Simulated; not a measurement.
# SnMo: from a guess to a relaxed structure, part 2 of 2

Where does this trial cell of SnMo go when cell and atoms are let free?

DFT PBE, scalar-relativistic, plane waves, PAW. Earlier steps stand in the parts before.

## 4. Spin check on a coarse mesh

Contents of input.yaml:

```yaml
crystal:
  lattice:
    - [3.3347384768, 0.0, 0.0]
    - [0.0, 3.3347384768, 0.0]
    - [0.0, 0.0, 3.3347384768]
  atoms:
    - { symbol: Sn, position: [0.5, 0.5, 0.5] }
    - { symbol: Mo, position: [0.0, 0.0, 0.0], spin: 1.0 }
basis:
  ecutwfc: 420
kpoints:
  mp_grid: { grid: [6, 6, 6] }
hamiltonian:
  xc: pbe
scf:
  occupations: { method: gaussian, width: 0.1 }
  lower_state_search: "off"
output:
  forces: true
  stress: true
  eigenvalues: true
  populations: true
magnetization:
  spin_polarized: true
```

Launch:

```bash
$ dft run input.yaml --threads 1 --pin off --max-ram 2048MiB --backend cpu --events-out ev --progress --plain --runs-dir out
```

Output:

```text
[... 46 lines left out ...]
SCF 1 converged in 15 iterations: F = -10979.362678 eV  dr2 = 8.41e-12
SCF converged after 15 iterations
Magnetization: 0.6439 μB (14.3219 up, 13.6781 down)
Absolute magnetization: 0.6877 μB (∫|ρ↑−ρ↓|, with the PAW one-centre terms)
Spin contamination: 0.0032 ħ² per cell (⟨S²⟩ above its minimum at these occupations)
Per-site moments (μB) at R_I (Å): [(-0.009321023650589044, 1.1912868973030675), (0.5456224850247521, 1.1912868973030675)]
Free energy (F): -10979.362678 eV
Harris-Foulkes:  -10979.362678 eV  (|F-HF|=2.55e-11)
Internal energy: -10979.351923 eV  (E = F + TS)
E sigma→0 (E₀):  -10979.357301 eV
Entropy (-TS):   -0.010755 eV (-5.378 meV/atom)
Fermi energy:    17.012151 eV
--- Per-component energies (eV) ---
  E_band       = -96.965304
  E_kinetic    = 630.709028
  E_local      = -1461.409625  (includes V_loc(G=0)·N_el)
  E_nonlocal   = 113.198589
  E_hartree    = 725.211441
  E_xc         = -565.708818
  E_vxc        = -325.001610  (∫ρ·V_xc dr)
  E_paw        = -7341.315056  (= ΣΔE_a)
  E_vpaw       = -504.884643  (= ΣTr[D̂ρ^β])
  E_aug_tail   = 0.000033  (compensation charges beyond the density's cutoff)
  E_ewald      = -3080.037515
  E_smearing   = -0.010755  (= −TS)
  E_closure    = -0.000000  (closes the sum)
  Σ components = -10979.362678   (vs F -10979.362678, Δ=0.00e0)
--- Forces (eV/Å), atoms counted from 1 ---
  atom   1  Sn     0.00000000    -0.00000000     0.00000000
  atom   2  Mo     0.00000000     0.00000000    -0.00000000
  max |Σ_I F_I| component: 4.22e-29 eV/Å
--- Stress (GPa, compression-positive) ---
       -0.133783       0.000000       0.000000
        0.000000      -0.133783       0.000000
        0.000000       0.000000      -0.133783
  P = ⅓ Tr σ = -0.1338 GPa (-1.338 kbar)
--- Band table (eV; the first three rows and the last of 40) ---
  k-point 0 ↑: bands = ["-43.8129", "-17.8789", "-17.8789", "-17.8789", "-4.1392", "-4.1392", "-3.9855", "-3.9855", "-3.9855", "6.0179", "14.5427", "14.5427", "17.6686", "17.6686", "17.6686", "19.7801", "19.7801", "19.7801", "25.3291"]
  k-point 1 ↑: bands = ["-43.8104", "-17.9185", "-17.8762", "-17.8762", "-4.1351", "-4.0953", "-3.9943", "-3.9943", "-3.9829", "6.4468", "14.2594", "14.6243", "16.7609", "16.7609", "17.6668", "18.5622", "21.1281", "21.1281", "26.2062"]
  k-point 2 ↑: bands = ["-43.8054", "-17.9970", "-17.8708", "-17.8708", "-4.1269", "-4.0118", "-4.0118", "-4.0072", "-3.9778", "7.6585", "12.5109", "14.7998", "15.7800", "15.7800", "17.6632", "18.4845", "23.4808", "23.4808", "25.0230"]
  k-point 19 ↓: bands = ["-43.4190", "-17.5965", "-17.5965", "-17.5965", "-4.0682", "-4.0682", "-4.0682", "-3.8670", "-3.8670", "12.5379", "12.5379", "12.5379", "13.5693", "19.3381", "19.3381", "20.7017", "20.7017", "20.7017", "23.5420"]
--- Löwdin populations: 2 sites ---
  site symbol       q [e]    m [muB]
     0     Sn     13.8740    -0.0443
     1     Mo     14.0370     0.6774
  spilling = 0.003180 (of n_electrons = 28.000000)
```

It took 3.6 s on 1 thread of Arm Neoverse V1, shared host; peak memory 0.29 GiB.

Site by site:

```
atom  moment in the atom's sphere (μB)  Löwdin electrons
 Sn1                             -0.01             13.87
 Mo2                              0.55             14.04
```

The same cell is solved with trial moments on Mo. The largest site moment that stays is 0.55 μB and the cell's total 0.64 μB. The workflow keeps spin only above 0.25 μB on a site, so spin is kept from here on.

## 5. Relaxation on the finer mesh

The end of the coarse run is made exact in the group found at a tolerance of 0.06 Å and reduced to its primitive cell.

Contents of input.yaml:

```yaml
crystal:
  lattice:
    - [3.3347384768, 0.0, 0.0]
    - [0.0, 3.3347384768, 0.0]
    - [0.0, 0.0, 3.3347384768]
  atoms:
    - { symbol: Sn, position: [0.5, 0.5, 0.5] }
    - { symbol: Mo, position: [0.0, 0.0, 0.0], spin: 0.6 }
basis:
  ecutwfc: 420
kpoints:
  mp_grid: { grid: [16, 16, 16] }
hamiltonian:
  xc: pbe
scf:
  occupations: { method: gaussian, width: 0.1 }
output:
  forces: true
  stress: true
  eigenvalues: true
  populations: true
  write_density: true
  write_potential: true
  elf: true
  volumetric_format: npy
magnetization:
  spin_polarized: true
relax:
  adjacent_minimum: "off"
  f_tol: 0.01
  max_steps: 80
  cell: { stress_tol: 0.05 }
```

Launch:

```bash
$ dft run input.yaml --threads 1 --pin off --max-ram 2048MiB --backend cpu --events-out ev --progress --plain --runs-dir out
```

Output:

```text
Warning: RAYON_NUM_THREADS=1 ignored (pool sized by the plan → 1); use --threads N
[... 9 set-up lines as earlier in the session ...]
Crystal: 2 atoms, lattice volume = 37.084 Å³
Basis set: ecut = 420 eV, 739 PW (Γ), exchange–correlation on 48×48×48 points (8 copies of the dense FFT grid, shifted against one another)
Bands: 19, of which v1, the nominal top of the filled ones, is band 14 counted from 1 (13 counted from 0)
[... 1 set-up line as earlier in the session ...]
Space group: Pm-3m (ITA 221), of the structure as read, at distance tolerance 3.3e-5 Å
Magnetic group: BNS 221.92 (UNI 1594), of the structure as read, at distance tolerance 3.3e-5 Å
k-points: 165 of 4096
[... 5 set-up lines as earlier in the session ...]
Initial density: superposition of atomic densities (chi_scale 0.1, normalization cell)
Starting moments: Σ|m| = 0.6 μB on 1 of 2 sites
[... 2 set-up lines as earlier in the session ...]
SCF iter   1: F=—  HF=-10980.069396 eV  |F-HF|=—  |Δ(HF+E_count)|=         —  Δρ=3.19e-2 (↑3.19e-2 ↓2.76e-2)  dr2=1.74e0  dr2_m=3.96e-3  M=0.481 μB ∫|m|=0.503 μB  β_m=0.30  ethr=3.10e-3  ⟨swp⟩=5.6  Hψ=30426  notcnv=0
Mixer restart at iter 1: flushing history
preconditioner: auto → none  [metal: Δε(μ)=0.022 eV  Ē_g=16.093 eV  σ=0.100 eV  W_gap=0.13  n_scr=6 (ndim 8)  ℏωp=27.3 eV  f_vac=0.000  D(μ)=2.18/eV (n_scr^D=26)  sad-step TF]
SCF iter   2: F=—  HF=-10979.678679 eV  |F-HF|=—  |Δ(HF+E_count)|=   3.91e-1  Δρ=2.21e-2 (↑2.21e-2 ↓1.93e-2)  dr2=8.09e-1  dr2_m=2.05e-3  M=0.471 μB ∫|m|=0.496 μB  β_m=0.61  ethr=3.10e-3  ⟨swp⟩=2.0  Hψ=10309  notcnv=0  defer=138
SCF iter   3: F=—  HF=-10979.377707 eV  |F-HF|=—  |Δ(HF+E_count)|=   3.01e-1  Δρ=2.83e-3 (↑2.83e-3 ↓2.79e-3)  dr2=6.57e-3  dr2_m=1.09e-4  M=0.438 μB ∫|m|=0.470 μB  β_m=0.77  ethr=2.89e-3  ⟨swp⟩=2.6  Hψ=11837  notcnv=0  defer=163
SCF iter   4: F=—  HF=-10979.397609 eV  |F-HF|=—  |Δ(HF+E_count)|=         —  Δρ=1.49e-3 (↑1.31e-3 ↓1.49e-3)  dr2=1.36e-4  dr2_m=6.12e-4  M=0.389 μB ∫|m|=0.418 μB  β_m=0.77  ethr=2.35e-5  ⟨swp⟩=2.0  Hψ=12994  notcnv=0  defer=140
Mixer restart at iter 4: flushing history
SCF iter   5: F=—  HF=-10979.398049 eV  |F-HF|=—  |Δ(HF+E_count)|=   4.40e-4  Δρ=8.45e-4 (↑7.13e-4 ↓8.45e-4)  dr2=4.24e-5  dr2_m=2.03e-4  M=0.373 μB ∫|m|=0.400 μB  β_m=0.89  ethr=4.85e-7  ⟨swp⟩=2.0  Hψ=10035  notcnv=0  defer=140
SCF iter   6: F=—  HF=-10979.398195 eV  |F-HF|=—  |Δ(HF+E_count)|=   1.46e-4  Δρ=5.63e-4 (↑5.63e-4 ↓3.11e-4)  dr2=1.99e-4  dr2_m=4.14e-5  M=0.354 μB ∫|m|=0.378 μB  β_m=0.75  ethr=1.51e-7  ⟨swp⟩=2.7  Hψ=11841  notcnv=0  defer=140
SCF iter   7: F=—  HF=-10979.398143 eV  |F-HF|=—  |Δ(HF+E_count)|=   5.17e-5  Δρ=2.60e-4 (↑1.37e-4 ↓2.60e-4)  dr2=2.07e-5  dr2_m=1.13e-5  M=0.347 μB ∫|m|=0.370 μB  β_m=0.68  ethr=1.51e-7  ⟨swp⟩=2.1  Hψ=10859  notcnv=0  defer=140
SCF iter   8: F=—  HF=-10979.398134 eV  |F-HF|=—  |Δ(HF+E_count)|=   9.72e-6  Δρ=1.32e-4 (↑1.32e-4 ↓4.26e-5)  dr2=7.21e-6  dr2_m=2.29e-6  M=0.340 μB ∫|m|=0.362 μB  β_m=0.75  ethr=7.39e-8  ⟨swp⟩=2.0  Hψ=10713  notcnv=0  defer=140
SCF iter   9: F=—  HF=-10979.398142 eV  |F-HF|=—  |Δ(HF+E_count)|=   8.67e-6  Δρ=2.99e-5 (↑2.99e-5 ↓1.16e-5)  dr2=9.48e-7  dr2_m=5.88e-8  M=0.335 μB ∫|m|=0.357 μB  β_m=0.87  ethr=2.58e-8  ⟨swp⟩=2.1  Hψ=9391  notcnv=0  defer=140
SCF iter  10: F=—  HF=-10979.398143 eV  |F-HF|=—  |Δ(HF+E_count)|=   7.42e-7  Δρ=2.14e-6 (↑1.55e-6 ↓2.14e-6)  dr2=2.03e-9  dr2_m=9.51e-10  M=0.334 μB ∫|m|=0.356 μB  β_m=0.86  ethr=3.39e-9  ⟨swp⟩=2.1  Hψ=10522  notcnv=0  defer=140
SCF iter  11: F=—  HF=-10979.398143 eV  |F-HF|=—  |Δ(HF+E_count)|=   1.62e-9  Δρ=7.34e-7 (↑7.06e-7 ↓7.34e-7)  dr2=7.60e-12  dr2_m=1.74e-10  M=0.334 μB ∫|m|=0.356 μB  β_m=0.93  ethr=7.23e-12  ⟨swp⟩=2.0  Hψ=10910  notcnv=0  defer=140
SCF iter  12: F=-10979.398143 eV  HF=-10979.398143 eV  |F-HF|=9.46e-11  |Δ(HF+E_count)|=  2.33e-10  Δρ=2.34e-7 (↑2.34e-7 ↓1.63e-7)  dr2=1.13e-10  dr2_m=5.70e-13  M=0.334 μB ∫|m|=0.356 μB  ethr=1.00e-12  ⟨swp⟩=6.2  Hψ=31580  notcnv=0
SCF 1 converged in 12 iterations: F = -10979.398143 eV  dr2 = 1.13e-10
relax step   1: F+E_penalty+E_count = -10979.39814314 eV  Δ(F+E_penalty+E_count) = +0.000e0 eV  max|allowed force component| = 5.128e-30 eV/Å  Δτ_max = 0.0000 Å  P = -1.255 GPa  Ω = 37.084 Å³  (12 SCF iters, dr2 threshold 1.00e-7 eV, accepted)
[... 16 lines left out ...]
relax step   2: F+E_penalty+E_count = -10979.39355372 eV  Δ(F+E_penalty+E_count) = +4.589e-3 eV  max|allowed force component| = 2.794e-30 eV/Å  Δτ_max = 0.0000 Å  P = +3.006 GPa  Ω = 36.089 Å³  energy of the carried Pulay correction = +5.029e-4 eV  (9 SCF iters, dr2 threshold 2.00e-7 eV, rejected (line search))
[... 16 lines left out ...]
relax step   3: F+E_penalty+E_count = -10979.39951395 eV  Δ(F+E_penalty+E_count) = -1.371e-3 eV  max|allowed force component| = 2.104e-30 eV/Å  Δτ_max = 0.0000 Å  P = -0.046 GPa  Ω = 36.785 Å³  energy of the carried Pulay correction = +1.495e-4 eV  (12 SCF iters, accepted)
[... 10 lines left out ...]
relax step   4: F+E_penalty+E_count = -10979.39935865 eV  Δ(F+E_penalty+E_count) = +1.553e-4 eV  max|allowed force component| = 7.428e-30 eV/Å  Δτ_max = 0.0000 Å  P = -0.044 GPa  Ω = 36.785 Å³  stress off target by 4.42e-2 GPa  SCF on the basis re-selected at this cell (its energy is not comparable with the rows above)  (6 SCF iters)
basis re-selected at this cell: Δ(F+E_penalty+E_count) = +1.553e-4 eV, ΔP = +0.001 GPa vs the last step (what re-selecting the basis moved, of the pressure what is left beyond the Pulay correction that the steps carried, after the strain that the cell walked since its last selection, with what the two solves' SCF thresholds leave and, on support functions, any second-order correction that the steps lacked; it is no measure of the basis error at this ecutwfc). This SCF's stress stands 4.42e-2 GPa from its target on what of the cell is left free (relax.cell.stress_tol is 5.00e-2 GPa) and its largest allowed force component is 7.43e-30 eV/Å (relax.f_tol is 1.00e-2 eV/Å): within both
SCF converged after 6 iterations
Magnetization: 0.3168 μB (14.1584 up, 13.8416 down)
Absolute magnetization: 0.3375 μB (∫|ρ↑−ρ↓|, with the PAW one-centre terms)
Spin contamination: 0.0014 ħ² per cell (⟨S²⟩ above its minimum at these occupations)
Per-site moments (μB) at R_I (Å): [(-0.004013677139428678, 1.1880791831051987), (0.26509534598245593, 1.1880791831051987)]
Free energy (F): -10979.399359 eV
Harris-Foulkes:  -10979.399359 eV  (|F-HF|=3.64e-12)
Internal energy: -10979.385335 eV  (E = F + TS)
E sigma→0 (E₀):  -10979.392347 eV
Entropy (-TS):   -0.014024 eV (-7.012 meV/atom)
Fermi energy:    17.209953 eV
--- Per-component energies (eV) ---
  E_band       = -93.122998
  E_kinetic    = 630.814132
  E_local      = -1448.728142  (includes V_loc(G=0)·N_el)
  E_nonlocal   = 113.197774
  E_hartree    = 721.048562
  E_xc         = -565.625823
  E_vxc        = -324.947685  (∫ρ·V_xc dr)
  E_paw        = -7341.738512  (= ΣΔE_a)
  E_vpaw       = -505.556200  (= ΣTr[D̂ρ^β])
  E_aug_tail   = 0.000032  (compensation charges beyond the density's cutoff)
  E_ewald      = -3088.353358
  E_smearing   = -0.014024  (= −TS)
  E_closure    = 0.000000  (closes the sum)
  Σ components = -10979.399359   (vs F -10979.399359, Δ=0.00e0)
--- Forces (eV/Å), atoms counted from 1 ---
  atom   1  Sn     0.00000000     0.00000000    -0.00000000
  atom   2  Mo    -0.00000000     0.00000000    -0.00000000
  max |Σ_I F_I| component: 1.46e-29 eV/Å
--- Stress (GPa, compression-positive) ---
       -0.044154       0.000000      -0.000000
        0.000000      -0.044154       0.000000
       -0.000000       0.000000      -0.044154
  P = ⅓ Tr σ = -0.0442 GPa (-0.442 kbar)
--- Band table (eV; the first three rows and the last of 330) ---
  k-point 0 ↑: bands = ["-43.5431", "-17.5984", "-17.5984", "-17.5984", "-4.0426", "-4.0426", "-3.8830", "-3.8830", "-3.8830", "6.1292", "14.7649", "14.7649", "17.9721", "17.9721", "17.9721", "19.9702", "19.9702", "19.9702", "25.6471"]
  k-point 1 ↑: bands = ["-43.5427", "-17.6047", "-17.5980", "-17.5980", "-4.0419", "-4.0357", "-3.8843", "-3.8843", "-3.8826", "6.1906", "14.7433", "14.7773", "17.7660", "17.7660", "17.9718", "19.6996", "20.2375", "20.2375", "25.9027"]
  k-point 2 ↑: bands = ["-43.5416", "-17.6225", "-17.5968", "-17.5968", "-4.0401", "-4.0163", "-3.8882", "-3.8882", "-3.8814", "6.3735", "14.6365", "14.8132", "17.3354", "17.3354", "17.9708", "19.1275", "20.8531", "20.8531", "26.3297"]
  k-point 164 ↓: bands = ["-43.3355", "-17.5278", "-17.5278", "-17.5278", "-3.9669", "-3.9669", "-3.9669", "-3.7606", "-3.7606", "12.6000", "12.6000", "12.6000", "13.7343", "19.4413", "19.4413", "20.8528", "20.8528", "20.8528", "23.6924"]
--- Relaxed structure (3 steps of the walk, 2 accepted, 1 SCFs on fresh bases) ---
  F+E_penalty+E_count = -10979.39935865 eV   max|allowed force component| = 7.428e-30 eV/Å   (the final SCF, on the basis selected at the relaxed cell)
  cell:  # Å, volume = 36.7851 Å³
    - [3.3257592057424348, 4.814824860968089e-35, 2.4074124304840445e-35]
    - [4.814824860968089e-35, 3.3257592057424348, 1.6049416203226965e-35]
    - [2.4074124304840445e-35, 0.0, 3.3257592057424348]
  atoms:
    - { symbol: Sn, position: [0.5, 0.5, 0.5] }
    - { symbol: Mo, position: [-6.292242993969042e-48, -8.60098704936005e-119, -8.207273470394403e-49] }
--- Löwdin populations: 2 sites ---
  site symbol       q [e]    m [muB]
     0     Sn     13.8473    -0.0175
     1     Mo     14.0603     0.3291
  spilling = 0.003300 (of n_electrons = 28.000000)
```

Wall time 73 s (1 thread of Arm Neoverse V1, shared host); peak memory 0.47 GiB.

Relaxation path:

| step | energy from step 1 (eV/cell) | largest force component (eV/Å) | pressure (GPa) | volume (Å³) |
| --- | --- | --- | --- | --- |
| 1 | 0.0000 | 0.0000 | -1.25 | 37.08 |
| 2 | 0.0046 | 0.0000 | 3.01 | 36.09 |
| 3 | -0.0014 | 0.0000 | -0.05 | 36.79 |
| 4 | -0.0012 | 0.0000 | -0.04 | 36.79 |

Step 1 is the start. Step 4 repeats the geometry before it on a plane-wave basis chosen anew for that cell, so its energy need not be comparable with the rows above. Step 2 was tried and not accepted.

|  | before | after | change |
| --- | --- | --- | --- |
| a (Å) | 3.335 | 3.326 | -0.3 % |
| b (Å) | 3.335 | 3.326 | -0.3 % |
| c (Å) | 3.335 | 3.326 | -0.3 % |
| volume (Å³/atom) | 18.54 | 18.39 | -0.8 % |
| shortest distance (Å) | 2.888 | 2.880 | -0.3 % |
| space group (0.01 Å) | Pm-3m | Pm-3m | same |

The run keeps the 48 symmetry operations of the start, so it could not have lowered the symmetry.

Site by site:

```
atom  moment in the atom's sphere (μB)  Löwdin electrons
 Sn1                              0.00             13.85
 Mo2                              0.27             14.06
```

Density in a lattice plane of the grid's cell (edges 3.33 and 3.33 Å, at 0.500 of the third edge), which holds Sn.

Ten even steps from '0' (0.17 e/Å³) to '9' (14.54 e/Å³):
```
000000000000000000000000
000000000000000000000000
000000000000000000000000
000000000000000000000000
000000000000000000000000
000000000011111000000000
000000001123332110000000
000000001345654310000000
000000012468886421000000
000000012479997421000000
000000012468886421000000
000000001345654310000000
000000001123332110000000
000000000011111000000000
000000000000000000000000
000000000000000000000000
000000000000000000000000
000000000000000000000000
000000000000000000000000
000000000000000000000000
```
Columns run along the first of these edges and rows up along the second, over one cell in 24 and 20 even steps from the bottom left corner. Atoms in the plane (fractional): Sn at (0.50, 0.50).

ELF in the same plane.

Ten even steps from '0' (0.00) to '9' (0.41):
```
999988887776667778888999
999999988776667788999999
889999998776667789999998
889999987766666778999998
888999877766666777899988
778888776654445667788887
777877765421112456777877
677777664200000246677777
666766653100000135666766
666666652000000025666666
666766653100000135666766
677777664200000246677777
777877765421112456777877
778888776654445667788887
888999877766666777899988
889999987766666778999998
889999998776667789999998
999999988776667788999999
999988887776667778888999
999888877666666677888899
```
Columns run along the first of these edges and rows up along the second, over one cell in 24 and 20 even steps from the bottom left corner. Atoms in the plane (fractional): Sn at (0.50, 0.50).

Both are smooth fields of the valence electrons: close to the nuclei they are not physical.

Spin density (up less down) in a lattice plane of the grid's cell (edges 3.33 and 3.33 Å, at 0.500 of the third edge), which holds Sn.

Ten even steps from '0' (0.00 e/Å³) to '9' (0.01 e/Å³):
```
555444322110001122344455
554443321100000112334445
444443221000000012234444
444332211000000011223344
333322100000000000122333
222211000001110000011222
211110000123332100001111
111000001345654310000011
000000002468886420000000
000000002479997420000000
000000002468886420000000
111000001345654310000011
211110000123332100001111
222211000001110000011222
333322100000000000122333
444332211000000011223344
444443221000000012234444
554443321100000112334445
555444322110001122344455
555444332110001123344455
```
Columns run along the first of these edges and rows up along the second, over one cell in 24 and 20 even steps from the bottom left corner. Atoms in the plane (fractional): Sn at (0.50, 0.50).

## 6. What came out

The summary covers parts 1 to 2. Changes of volume or cell count from the first structure of part 1.

| quantity | value |
| --- | --- |
| symmetry at the end (tolerance 0.05 Å) | space group Pm-3m (No. 221) |
| conventional cell | a = 3.326 Å, b = 3.326 Å, c = 3.326 Å, α = 90.00°, β = 90.00°, γ = 90.00° |
| volume | 18.39 Å³/atom |
| energy over the elements, grey Sn | +0.42 eV/atom |
| gap on the mesh | none (metal) |
| total moment | 0.32 μB/cell |

What this shows: The space group Pm-3m (No. 221) is kept, and the volume per atom shrinks by 21.5 % from the first guess. With a positive formation energy it can't be a ground state. No finished test with a distortion of lower symmetry is shown, so the end may be a saddle point. Other magnetic orders were not searched.
